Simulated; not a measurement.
# Zn2Hg: a trial structure relaxed

Aim: relax Zn2Hg from this start, cubic Laves (C15) type (Fd-3m, No. 227), and see where it ends.

Computed with an electronic-structure code (DFT PBE, scalar-relativistic, plane waves, PAW, unless a step's input says otherwise).

## (1) The structure to begin with

It takes space group Fd-3m (No. 227, cubic). The conventional cell has a = 7.545 Å, b = 7.545 Å, c = 7.545 Å, α = 90.00°, β = 90.00°, γ = 90.00°. Around Zn (site symmetry -3m) lie 6 Zn at 2.67 Å. Hg (site symmetry -43m) has 12 Zn at 3.13 Å and 4 Hg at 3.27 Å as nearest neighbours.

As a file:

```xyz
6
Lattice="0.0000 3.7724 3.7724 3.7724 0.0000 3.7724 3.7724 3.7724 0.0000" Properties=species:S:1:pos:R:3 pbc="T T T"
Zn    4.7154    4.7154    4.7154
Zn    4.7154    2.8293    2.8293
Zn    2.8293    2.8293    4.7154
Zn    2.8293    4.7154    2.8293
Hg    0.0000    0.0000    0.0000
Hg    1.8862    1.8862    1.8862
```

## (2) Probe: one point at the start

File input.yaml:

```yaml
crystal:
  lattice:
    - [0.0, 3.7723529926, 3.7723529926]
    - [3.7723529926, 0.0, 3.7723529926]
    - [3.7723529926, 3.7723529926, 0.0]
  atoms:
    - { symbol: Zn, position: [0.625, 0.625, 0.625] }
    - { symbol: Zn, position: [0.125, 0.625, 0.625] }
    - { symbol: Zn, position: [0.625, 0.625, 0.125] }
    - { symbol: Zn, position: [0.625, 0.125, 0.625] }
    - { symbol: Hg, position: [0.0, 0.0, 0.0] }
    - { symbol: Hg, position: [0.25, 0.25, 0.25] }
basis:
  ecutwfc: 420
kpoints:
  mp_grid: { grid: [4, 4, 4] }
hamiltonian:
  xc: pbe
scf:
  occupations: { method: gaussian, width: 0.1 }
  lower_state_search: "off"
output:
  forces: true
  stress: true
  eigenvalues: true
```

Run with:

```
> dft run input.yaml --threads 1 --pin off --max-ram 2560MiB --backend cpu --events-out ev --progress --plain --runs-dir out
```

Output (excerpt; [...] marks lines left out):

```text
[...]
SCF converged after 7 iterations
Free energy (F): -40902.074327 eV
[...]
E sigma→0 (E₀):  -40902.067113 eV
Entropy (-TS):   -0.014429 eV (-2.405 meV/atom)
Fermi energy:    13.147683 eV
[...]
--- Forces (eV/Å), atoms counted from 1 ---
  atom   1  Zn     0.00000000    -0.00000000     0.00000000
  atom   2  Zn     0.00000000    -0.00000000    -0.00000000
  atom   3  Zn     0.00000000    -0.00000000    -0.00000000
  atom   4  Zn     0.00000000     0.00000000    -0.00000000
  atom   5  Hg     0.00000000     0.00000000     0.00000000
  atom   6  Hg    -0.00000000    -0.00000000     0.00000000
[...]
--- Stress (GPa, compression-positive) ---
        0.777475      -0.000000       0.000000
       -0.000000       0.777475       0.000000
        0.000000      -0.000000       0.777475
  P = ⅓ Tr σ = 0.7775 GPa (7.775 kbar)
--- Band table (eV; the first three rows and the last of 8) ---
[...]
```

It took 1.6 s on 1 thread of Intel Xeon 6975P-C (Granite Rapids), shared host; peak memory 0.4 GiB.

Read-out: pressure 0.8 GPa, largest force 0.00 eV/Å, gap on this mesh none (metal). By this gap the next run takes a mesh of 10×10×10.

## (3) Full relaxation

Changes to input.yaml since step 2:

```diff
@@ -15,3 +15,3 @@
 kpoints:
-  mp_grid: { grid: [4, 4, 4] }
+  mp_grid: { grid: [10, 10, 10] }
 hamiltonian:
@@ -20,3 +20,2 @@
   occupations: { method: gaussian, width: 0.1 }
-  lower_state_search: "off"
 output:
@@ -25 +24,6 @@
   eigenvalues: true
+relax:
+  adjacent_minimum: "off"
+  f_tol: 0.01
+  max_steps: 80
+  cell: { stress_tol: 0.05 }
```

Run with:

```
> dft run input.yaml --threads 1 --pin off --max-ram 2560MiB --backend cpu --events-out ev --progress --plain --runs-dir out
```

Output:

```text
Warning: RAYON_NUM_THREADS=1 ignored (pool sized by the plan → 1); use --threads N
Engine: dft, x86_64-unknown-linux-gnu
Pseudopotentials: kind: paw
Pseudopotential: Zn, paw, valence charge 12, recommended cutoff 420 eV (normal), Zn.paw
Pseudopotential: Hg, paw, valence charge 20, recommended cutoff 420 eV (normal), Hg.paw
Functional definition: PBE
  parameter kappa = 0.804
  parameter beta = 0.06672455060314922
  exchange = pbe_x(kappa = kappa, mu = beta*pi^2/3)
  correlation = pbe_c(beta = beta)
Crystal: 6 atoms, lattice volume = 107.366 Å³
Basis set: ecut = 420 eV, 2085 PW (Γ), exchange–correlation on 72×72×72 points (8 copies of the dense FFT grid, shifted against one another)
Bands: 53, of which v1, the nominal top of the filled ones, is band 44 counted from 1 (43 counted from 0)
Symmetry: 48 space group operations
Space group: Fd-3m (ITA 227), of the structure as read, at distance tolerance 4.8e-5 Å
k-points: 47 of 1000
Non-local potential: Zn, projectors of the file, l = 0: 2, l = 1: 2, l = 2: 3, l = 3: 1
Non-local potential: Hg, projectors of the file, l = 0: 3, l = 1: 2, l = 2: 2, l = 3: 1
PAW form: soft (Blöchl's): semilocal exchange-correlation on the pseudo side does not see the compensation charge
PAW one-centre angular grid: Zn, 590 points (default); XC on 64 Gauss nodes
PAW one-centre angular grid: Hg, 590 points (default); XC on 64 Gauss nodes
Initial density: superposition of atomic densities (neutral atoms: chi_scale 0, normalization atom), corrected by the library's trained network
Initial wavefunctions: pseudopotential atomic-orbital guess
Functional: x = pbe(κ = 0.804, μ = 0.2195149727645171), c = pbe(β = 0.06672455060314922)
SCF iter   1: F=—  HF=-40902.359459 eV  |F-HF|=—  |Δ(HF+E_count)|=         —  Δρ=2.14e-3  dr2=4.18e-3  ethr=1.77e-3  ⟨swp⟩=8.2  Hψ=9494  notcnv=0  defer=13
preconditioner: auto → Kerker (q_TF=auto, 2.639 Å⁻¹)  [metal: Δε(μ)=0.076 eV  Ē_g=10.910 eV  σ=0.100 eV  W_gap=0.39  n_scr=26 (ndim 8)  ℏωp=30.4 eV  f_vac=0.000  D(μ)=2.20/eV (n_scr^D=14)]
SCF iter   2: F=—  HF=-40902.360856 eV  |F-HF|=—  |Δ(HF+E_count)|=   1.40e-3  Δρ=7.29e-4  dr2=1.12e-3  ethr=4.75e-6  ⟨swp⟩=2.1  Hψ=4881  notcnv=0  defer=19
SCF iter   3: F=—  HF=-40902.360665 eV  |F-HF|=—  |Δ(HF+E_count)|=   1.91e-4  Δρ=6.56e-4  dr2=8.05e-4  ethr=1.27e-6  ⟨swp⟩=2.0  Hψ=3523  notcnv=0  defer=19
SCF iter   4: F=—  HF=-40902.360460 eV  |F-HF|=—  |Δ(HF+E_count)|=   2.05e-4  Δρ=2.00e-4  dr2=3.27e-5  ethr=9.14e-7  ⟨swp⟩=2.5  Hψ=3860  notcnv=0  defer=19
SCF iter   5: F=—  HF=-40902.360476 eV  |F-HF|=—  |Δ(HF+E_count)|=   1.68e-5  Δρ=5.65e-5  dr2=8.24e-6  ethr=3.72e-8  ⟨swp⟩=2.4  Hψ=4323  notcnv=0  defer=19
SCF iter   6: F=—  HF=-40902.360474 eV  |F-HF|=—  |Δ(HF+E_count)|=   2.32e-6  Δρ=1.88e-5  dr2=7.57e-7  ethr=9.36e-9  ⟨swp⟩=2.0  Hψ=2669  notcnv=0  defer=19
SCF iter   7: F=-40902.360474 eV  HF=-40902.360474 eV  |F-HF|=5.84e-9  |Δ(HF+E_count)|=   8.84e-8  Δρ=5.76e-6  dr2=2.36e-8  ethr=1.14e-10  ⟨swp⟩=7.5  Hψ=12866  notcnv=0
SCF 1 converged in 7 iterations: F = -40902.360474 eV  dr2 = 2.36e-8
relax step   1: F+E_penalty+E_count = -40902.36047403 eV  Δ(F+E_penalty+E_count) = +0.000e0 eV  max|allowed force component| = 8.674e-19 eV/Å  Δτ_max = 0.0000 Å  P = +1.305 GPa  Ω = 107.366 Å³  (7 SCF iters, dr2 threshold 1.00e-7 eV, accepted)
Crystal: 6 atoms, lattice volume = 109.375 Å³
Basis set: ecut = 420 eV, 2109 PW (Γ), exchange–correlation on 72×72×72 points (8 copies of the dense FFT grid, shifted against one another)
Initial density: handed on by an earlier stage of this run
Initial wavefunctions: those handed on with the density
iter 1 solved again at ethr=4.27e-6 eV; its pass at ethr=3.10e-3 eV (dr2=3.75e-3 eV) is discarded
SCF iter   1: F=—  HF=-40902.370489 eV  |F-HF|=—  |Δ(HF+E_count)|=         —  Δρ=1.41e-3  dr2=3.96e-3  ethr=4.27e-6  ⟨swp⟩=2.0  Hψ=12174  notcnv=0
preconditioner: auto → Kerker (q_TF=auto, 2.631 Å⁻¹)  [metal: Δε(μ)=0.053 eV  Ē_g=10.803 eV  σ=0.100 eV  W_gap=0.29  n_scr=26 (ndim 8)  ℏωp=30.1 eV  f_vac=0.000  D(μ)=2.41/eV (n_scr^D=14)]
SCF iter   2: F=—  HF=-40902.369703 eV  |F-HF|=—  |Δ(HF+E_count)|=   7.86e-4  Δρ=6.89e-4  dr2=1.37e-3  ethr=4.27e-6  ⟨swp⟩=2.0  Hψ=4114  notcnv=0
SCF iter   3: F=—  HF=-40902.369391 eV  |F-HF|=—  |Δ(HF+E_count)|=   3.12e-4  Δρ=4.67e-4  dr2=2.07e-4  ethr=1.56e-6  ⟨swp⟩=2.9  Hψ=4091  notcnv=0
SCF iter   4: F=—  HF=-40902.369303 eV  |F-HF|=—  |Δ(HF+E_count)|=   8.87e-5  Δρ=2.04e-4  dr2=5.74e-5  ethr=2.35e-7  ⟨swp⟩=2.0  Hψ=4027  notcnv=0
SCF iter   5: F=—  HF=-40902.369289 eV  |F-HF|=—  |Δ(HF+E_count)|=   1.40e-5  Δρ=5.65e-5  dr2=5.85e-6  ethr=6.52e-8  ⟨swp⟩=3.0  Hψ=4273  notcnv=0
SCF iter   6: F=-40902.369287 eV  HF=-40902.369287 eV  |F-HF|=1.70e-7  |Δ(HF+E_count)|=   1.68e-6  Δρ=1.19e-5  dr2=3.03e-7  ethr=6.82e-10  ⟨swp⟩=3.8  Hψ=11602  notcnv=0
SCF 2 converged in 6 iterations: F = -40902.369287 eV  dr2 = 3.03e-7
relax step   2: F+E_penalty+E_count = -40902.36928681 eV  Δ(F+E_penalty+E_count) = -8.813e-3 eV  max|allowed force component| = 6.891e-18 eV/Å  Δτ_max = 0.0000 Å  P = +0.290 GPa  Ω = 109.375 Å³  energy of the carried Pulay correction = -1.013e-3 eV  (6 SCF iters, dr2 threshold 6.00e-7 eV, accepted)
Crystal: 6 atoms, lattice volume = 109.962 Å³
iter 1 solved again at ethr=2.73e-7 eV; its pass at ethr=3.10e-3 eV (dr2=2.40e-4 eV) is discarded
SCF iter   1: F=—  HF=-40902.369655 eV  |F-HF|=—  |Δ(HF+E_count)|=         —  Δρ=4.05e-4  dr2=3.34e-4  ethr=2.73e-7  ⟨swp⟩=2.0  Hψ=10411  notcnv=0
preconditioner: auto → Kerker (q_TF=auto, 2.629 Å⁻¹)  [metal: Δε(μ)=0.053 eV  Ē_g=10.765 eV  σ=0.100 eV  W_gap=0.29  n_scr=26 (ndim 8)  ℏωp=30.0 eV  f_vac=0.000  D(μ)=2.46/eV (n_scr^D=14)]
SCF iter   2: F=—  HF=-40902.369600 eV  |F-HF|=—  |Δ(HF+E_count)|=   5.41e-5  Δρ=1.98e-4  dr2=1.17e-4  ethr=2.73e-7  ⟨swp⟩=2.0  Hψ=4156  notcnv=0
SCF iter   3: F=—  HF=-40902.369571 eV  |F-HF|=—  |Δ(HF+E_count)|=   2.98e-5  Δρ=1.33e-4  dr2=1.73e-5  ethr=1.33e-7  ⟨swp⟩=3.0  Hψ=4223  notcnv=0
SCF iter   4: F=—  HF=-40902.369563 eV  |F-HF|=—  |Δ(HF+E_count)|=   7.34e-6  Δρ=5.94e-5  dr2=4.93e-6  ethr=1.96e-8  ⟨swp⟩=2.0  Hψ=4032  notcnv=0
SCF iter   5: F=—  HF=-40902.369562 eV  |F-HF|=—  |Δ(HF+E_count)|=   1.25e-6  Δρ=1.69e-5  dr2=5.22e-7  ethr=5.60e-9  ⟨swp⟩=3.0  Hψ=4178  notcnv=0
SCF iter   6: F=-40902.369562 eV  HF=-40902.369562 eV  |F-HF|=1.62e-8  |Δ(HF+E_count)|=   1.49e-7  Δρ=3.57e-6  dr2=2.72e-8  ethr=2.38e-10  ⟨swp⟩=5.1  Hψ=9593  notcnv=0
SCF 3 converged in 6 iterations: F = -40902.369562 eV  dr2 = 2.72e-8
relax step   3: F+E_penalty+E_count = -40902.36956197 eV  Δ(F+E_penalty+E_count) = -2.752e-4 eV  max|allowed force component| = 4.144e-18 eV/Å  Δτ_max = 0.0000 Å  P = +0.023 GPa  Ω = 109.962 Å³  energy of the carried Pulay correction = -1.306e-3 eV  (6 SCF iters, dr2 threshold 2.10e-7 eV, accepted)
Initial wavefunctions: pseudopotential atomic-orbital guess (no wavefunctions were taken with the density)
iter 1 solved again at ethr=2.03e-8 eV; its pass at ethr=3.10e-3 eV (dr2=1.79e-5 eV) is discarded
SCF iter   1: F=—  HF=-40902.370483 eV  |F-HF|=—  |Δ(HF+E_count)|=         —  Δρ=2.71e-4  dr2=2.27e-6  ethr=2.03e-8  ⟨swp⟩=3.1  Hψ=16601  notcnv=0
preconditioner: auto → Kerker (q_TF=auto, 2.629 Å⁻¹)  [metal: Δε(μ)=0.057 eV  Ē_g=10.761 eV  σ=0.100 eV  W_gap=0.31  n_scr=26 (ndim 8)  ℏωp=30.0 eV  f_vac=0.000  D(μ)=2.46/eV (n_scr^D=14)]
SCF iter   2: F=—  HF=-40902.370768 eV  |F-HF|=—  |Δ(HF+E_count)|=   2.85e-4  Δρ=1.49e-4  dr2=2.34e-6  ethr=2.58e-9  ⟨swp⟩=2.0  Hψ=4175  notcnv=0
SCF iter   3: F=—  HF=-40902.370847 eV  |F-HF|=—  |Δ(HF+E_count)|=   7.92e-5  Δρ=5.72e-5  dr2=1.51e-7  ethr=2.58e-9  ⟨swp⟩=2.1  Hψ=3672  notcnv=0
SCF iter   4: F=—  HF=-40902.370863 eV  |F-HF|=—  |Δ(HF+E_count)|=   1.57e-5  Δρ=4.50e-6  dr2=5.87e-9  ethr=1.72e-10  ⟨swp⟩=2.0  Hψ=4196  notcnv=0
SCF iter   5: F=—  HF=-40902.370863 eV  |F-HF|=—  |Δ(HF+E_count)|=   8.24e-8  Δρ=1.45e-6  dr2=4.77e-10  ethr=6.67e-12  ⟨swp⟩=2.0  Hψ=4369  notcnv=0
SCF iter   6: F=-40902.370863 eV  HF=-40902.370863 eV  |F-HF|=3.42e-10  |Δ(HF+E_count)|=   3.31e-9  Δρ=3.16e-7  dr2=1.92e-11  ethr=1.00e-12  ⟨swp⟩=5.4  Hψ=10573  notcnv=0
SCF 4 converged in 6 iterations: F = -40902.370863 eV  dr2 = 1.92e-11
relax step   4: F+E_penalty+E_count = -40902.37086328 eV  Δ(F+E_penalty+E_count) = -1.301e-3 eV  max|allowed force component| = 4.265e-18 eV/Å  Δτ_max = 0.0000 Å  P = +0.021 GPa  Ω = 109.962 Å³  stress off target by 2.07e-2 GPa  SCF on the basis re-selected at this cell (its energy is not comparable with the rows above)  (6 SCF iters)
basis re-selected at this cell: Δ(F+E_penalty+E_count) = -1.301e-3 eV, ΔP = -0.002 GPa vs the last step (what re-selecting the basis moved, of the pressure what is left beyond the Pulay correction that the steps carried, after the strain that the cell walked since its last selection, with what the two solves' SCF thresholds leave and, on support functions, any second-order correction that the steps lacked; it is no measure of the basis error at this ecutwfc). This SCF's stress stands 2.07e-2 GPa from its target on what of the cell is left free (relax.cell.stress_tol is 5.00e-2 GPa) and its largest allowed force component is 4.26e-18 eV/Å (relax.f_tol is 1.00e-2 eV/Å): within both
SCF converged after 6 iterations
Free energy (F): -40902.370863 eV
Harris-Foulkes:  -40902.370863 eV  (|F-HF|=3.42e-10)
Internal energy: -40902.358578 eV  (E = F + TS)
E sigma→0 (E₀):  -40902.364720 eV
Entropy (-TS):   -0.012286 eV (-2.048 meV/atom)
Fermi energy:    12.529097 eV
--- Per-component energies (eV) ---
  E_band       = -604.024843
  E_kinetic    = 1730.182891
  E_local      = -11217.612167  (includes V_loc(G=0)·N_el)
  E_nonlocal   = 2589.782562
  E_hartree    = 4741.839501
  E_xc         = -990.680302
  E_vxc        = -733.656410  (∫ρ·V_xc dr)
  E_paw        = -27191.455051  (= ΣΔE_a)
  E_vpaw       = -2456.401767  (= ΣTr[D̂ρ^β])
  E_aug_tail   = 0.000527  (compensation charges beyond the density's cutoff)
  E_ewald      = -10564.416539
  E_smearing   = -0.012286  (= −TS)
  E_closure    = 0.000000  (closes the sum)
  Σ components = -40902.370863   (vs F -40902.370863, Δ=0.00e0)
--- Forces (eV/Å), atoms counted from 1 ---
  atom   1  Zn     0.00000000    -0.00000000     0.00000000
  atom   2  Zn     0.00000000    -0.00000000     0.00000000
  atom   3  Zn     0.00000000    -0.00000000     0.00000000
  atom   4  Zn     0.00000000     0.00000000     0.00000000
  atom   5  Hg    -0.00000000    -0.00000000    -0.00000000
  atom   6  Hg     0.00000000     0.00000000     0.00000000
  max |Σ_I F_I| component: 4.34e-19 eV/Å
--- Stress (GPa, compression-positive) ---
        0.020699      -0.000000      -0.000000
       -0.000000       0.020699      -0.000000
       -0.000000       0.000000       0.020699
  P = ⅓ Tr σ = 0.0207 GPa (0.207 kbar)
--- Band table (eV; the first three rows and the last of 47) ---
  k-point 0: bands = ["-102.4859", "-102.4854", "-50.9270", "-50.9270", "-50.9270", "-50.9193", "-50.9193", "-50.9193", "2.6640", "4.1367", "4.3787", "4.3787", "4.3787", "4.6546", "4.6546", "4.7729", "4.7729", "4.7729", "5.1421", "5.1421", "5.1805", "5.1805", "5.1805", "5.2330", "5.2330", "5.2925", "5.2925", "5.2925", "5.6594", "5.6594", "5.6594", "5.6703", "5.6703", "5.6703", "5.6710", "5.6710", "5.6710", "6.0840", "6.0840", "9.8511", "11.1627", "12.1100", "12.1100", "12.1100", "12.7936", "12.7936", "12.7936", "12.9129", "15.4145", "15.4145", "15.4145", "15.6227", "15.6227"]
  k-point 1: bands = ["-102.4859", "-102.4854", "-50.9270", "-50.9270", "-50.9269", "-50.9194", "-50.9193", "-50.9193", "2.7459", "4.1575", "4.3897", "4.3897", "4.3947", "4.6635", "4.6635", "4.7444", "4.7626", "4.7626", "5.1177", "5.1177", "5.1813", "5.2134", "5.2134", "5.2303", "5.2303", "5.2919", "5.3030", "5.3030", "5.5357", "5.5884", "5.5884", "5.6461", "5.6461", "5.6710", "5.7496", "5.7496", "5.7523", "6.0781", "6.0781", "9.6312", "10.5889", "11.8879", "11.8879", "12.0625", "12.5641", "13.1306", "13.1306", "13.8856", "14.5441", "14.5441", "16.0497", "16.6572", "16.6572"]
  k-point 2: bands = ["-102.4859", "-102.4855", "-50.9272", "-50.9272", "-50.9267", "-50.9196", "-50.9191", "-50.9191", "2.9846", "4.2120", "4.4207", "4.4207", "4.4390", "4.6727", "4.6888", "4.6888", "4.7485", "4.7485", "5.0987", "5.0987", "5.1714", "5.1974", "5.1974", "5.2428", "5.2428", "5.2905", "5.3086", "5.3086", "5.4419", "5.5743", "5.5743", "5.5934", "5.5934", "5.6709", "5.7410", "5.8090", "5.8090", "6.0711", "6.0711", "8.7906", "10.0459", "11.6207", "11.6207", "11.9295", "12.6667", "13.3136", "13.3136", "14.2201", "14.2201", "15.5218", "17.4188", "17.8979", "17.8979"]
  k-point 46: bands = ["-102.4857", "-102.4857", "-50.9280", "-50.9280", "-50.9232", "-50.9232", "-50.9183", "-50.9183", "4.3681", "4.3681", "4.5563", "4.5563", "4.6642", "4.6642", "4.7103", "4.7103", "4.8459", "4.8459", "4.9451", "4.9451", "5.0051", "5.0051", "5.1160", "5.1160", "5.2147", "5.2147", "5.2781", "5.2781", "5.4102", "5.4102", "5.6255", "5.6255", "5.6841", "5.6841", "5.8447", "5.8447", "6.0639", "6.0639", "6.8999", "6.8999", "7.4013", "7.4013", "11.8776", "11.8776", "13.5037", "13.5037", "17.3628", "17.3628", "17.9465", "17.9465", "18.4754", "18.4754", "19.4441"]
--- Relaxed structure (3 steps of the walk, 3 accepted, 1 SCFs on fresh bases) ---
  F+E_penalty+E_count = -40902.37086328 eV   max|allowed force component| = 4.265e-18 eV/Å   (the final SCF, on the basis selected at the relaxed cell)
  cell:  # Å, volume = 109.9622 Å³
    - [-5.095372032895591e-34, 3.802517085267061, 3.802517085267061]
    - [3.802517085267061, -1.6814727708555446e-33, 3.802517085267061]
    - [3.802517085267061, 3.802517085267061, -1.98719509282928e-33]
  atoms:
    - { symbol: Zn, position: [0.625, 0.625, 0.625] }
    - { symbol: Zn, position: [0.12499999999999989, 0.625, 0.625] }
    - { symbol: Zn, position: [0.625, 0.625, 0.12499999999999989] }
    - { symbol: Zn, position: [0.625, 0.12499999999999989, 0.625] }
    - { symbol: Hg, position: [-3.7236941901719894e-34, 1.1830802009408156e-34, 3.079381156771528e-34] }
    - { symbol: Hg, position: [0.25, 0.25, 0.25] }
```

Run time: 31 s. Hardware: 1 thread of Intel Xeon 6975P-C (Granite Rapids), shared host; peak memory 0.54 GiB.

Relaxation path:

| step | E - E(step 1) (eV/cell) | largest force component (eV/Å) | pressure (GPa) | volume (Å³) |
| --- | --- | --- | --- | --- |
| 1 | 0.0000 | 0.0000 | 1.30 | 107.37 |
| 2 | -0.0088 | 0.0000 | 0.29 | 109.38 |
| 3 | -0.0091 | 0.0000 | 0.02 | 109.96 |
| 4 | -0.0104 | 0.0000 | 0.02 | 109.96 |

Step 1 is the start. Step 4 repeats the geometry before it on a plane-wave basis chosen anew for that cell, so its energy need not be comparable with the rows above.

Lengths and angles in the start's conventional setting:

|  | before | after | change |
| --- | --- | --- | --- |
| a (Å) | 7.545 | 7.605 | +0.8 % |
| b (Å) | 7.545 | 7.605 | +0.8 % |
| c (Å) | 7.545 | 7.605 | +0.8 % |
| volume (Å³/atom) | 17.89 | 18.33 | +2.4 % |
| shortest distance (Å) | 2.667 | 2.689 | +0.8 % |
| space group (0.01 Å) | Fd-3m | Fd-3m | same |

The run keeps the 48 symmetry operations of the start, so it could not have lowered the symmetry.

## (4) Changed: occupations.width 0.005

File input.yaml:

```yaml
crystal:
  lattice:
    - [0.0, 3.8025170853, 3.8025170853]
    - [3.8025170853, 0.0, 3.8025170853]
    - [3.8025170853, 3.8025170853, 0.0]
  atoms:
    - { symbol: Zn, position: [0.625, 0.625, 0.625] }
    - { symbol: Zn, position: [0.125, 0.625, 0.625] }
    - { symbol: Zn, position: [0.625, 0.625, 0.125] }
    - { symbol: Zn, position: [0.625, 0.125, 0.625] }
    - { symbol: Hg, position: [0.0, 0.0, 0.0] }
    - { symbol: Hg, position: [0.25, 0.25, 0.25] }
basis:
  ecutwfc: 420
kpoints:
  mp_grid: { grid: [10, 10, 10] }
hamiltonian:
  xc: pbe
scf:
  occupations: { method: gaussian, width: 0.005 }
output:
  forces: true
  eigenvalues: true
  stress: true
```

Run with:

```
> dft run input.yaml --threads 1 --pin off --max-ram 2560MiB --backend cpu --events-out ev --progress --plain --runs-dir out
```

Output (excerpt; [...] marks lines left out):

```text
Warning: RAYON_NUM_THREADS=1 ignored (pool sized by the plan → 1); use --threads N
[...]
[... 4 set-up lines as earlier in the session ...]
[...]
Crystal: 6 atoms, lattice volume = 109.962 Å³
Basis set: ecut = 420 eV, 2109 PW (Γ), exchange–correlation on 72×72×72 points (8 copies of the dense FFT grid, shifted against one another)
Bands: 53, of which v1, the nominal top of the filled ones, is band 44 counted from 1 (43 counted from 0)
[... 2 set-up lines as earlier in the session ...]
k-points: 47 of 1000
[...]
SCF iter   1: F=—  HF=-40902.363286 eV  |F-HF|=—  |Δ(HF+E_count)|=         —  Δρ=2.06e-3  dr2=3.88e-3  ethr=1.77e-3  ⟨swp⟩=7.0  Hψ=9241  notcnv=0
[...]
SCF iter   7: F=-40902.364386 eV  HF=-40902.364386 eV  |F-HF|=6.98e-10  |Δ(HF+E_count)|=   9.44e-9  Δρ=3.88e-6  dr2=1.41e-8  ethr=1.14e-10  ⟨swp⟩=8.9  Hψ=11311  notcnv=0
[...]
SCF converged after 7 iterations
Free energy (F): -40902.364386 eV
[...]
E sigma→0 (E₀):  -40902.364308 eV
Entropy (-TS):   -0.000157 eV (-0.026 meV/atom)
Fermi energy:    12.505437 eV
[...]
--- Forces (eV/Å), atoms counted from 1 ---
  atom   1  Zn     0.00000000    -0.00000000     0.00000000
  atom   2  Zn     0.00000000    -0.00000000     0.00000000
  atom   3  Zn     0.00000000    -0.00000000    -0.00000000
  atom   4  Zn     0.00000000    -0.00000000     0.00000000
  atom   5  Hg    -0.00000000    -0.00000000    -0.00000000
  atom   6  Hg    -0.00000000    -0.00000000    -0.00000000
[...]
--- Stress (GPa, compression-positive) ---
        0.007320       0.000000       0.000000
        0.000000       0.007320       0.000000
       -0.000000       0.000000       0.007320
  P = ⅓ Tr σ = 0.0073 GPa (0.073 kbar)
--- Band table (eV; the first three rows and the last of 47) ---
[...]
```

Run time: 7 s. Hardware: 1 thread of Intel Xeon 6975P-C (Granite Rapids), shared host; peak memory 0.52 GiB.

| run | ending | energy change | pressure (GPa) | gap (eV) | force (eV/Å) | cycles | time |
| --- | --- | --- | --- | --- | --- | --- | --- |
| step 3 | converged | 0 | 0.0 | 0.00 | 0.00 | - | 31 s |
| variant | converged | +0.1 meV/atom (σ→0) | 0.0 | 0.00 | 0.00 | 7 | 7 s |

Changing the smearing leaves the energy as it was (+0.1 meV/atom).

## (5) Results

Formation energies count from the elements, computed with the same settings in runs not shown here.

```
                          quantity                                                                      value
               cell (conventional)  a = 7.605 Å, b = 7.605 Å, c = 7.605 Å, α = 90.00°, β = 90.00°, γ = 90.00°
                       space group                                                            Fd-3m (No. 227)
                            volume                                                              18.33 Å³/atom
                   gap on the mesh                                                               none (metal)
formation energy from the elements                                                             +0.107 eV/atom
```

The space group stayed Fd-3m, and from the first guess the volume went from 17.89 to 18.33 Å³/atom. The formation energy of +0.11 eV/atom is positive, so the elements lie lower than this structure; another structure of the compound can lie lower. The runs treat Hg without spin-orbit coupling.
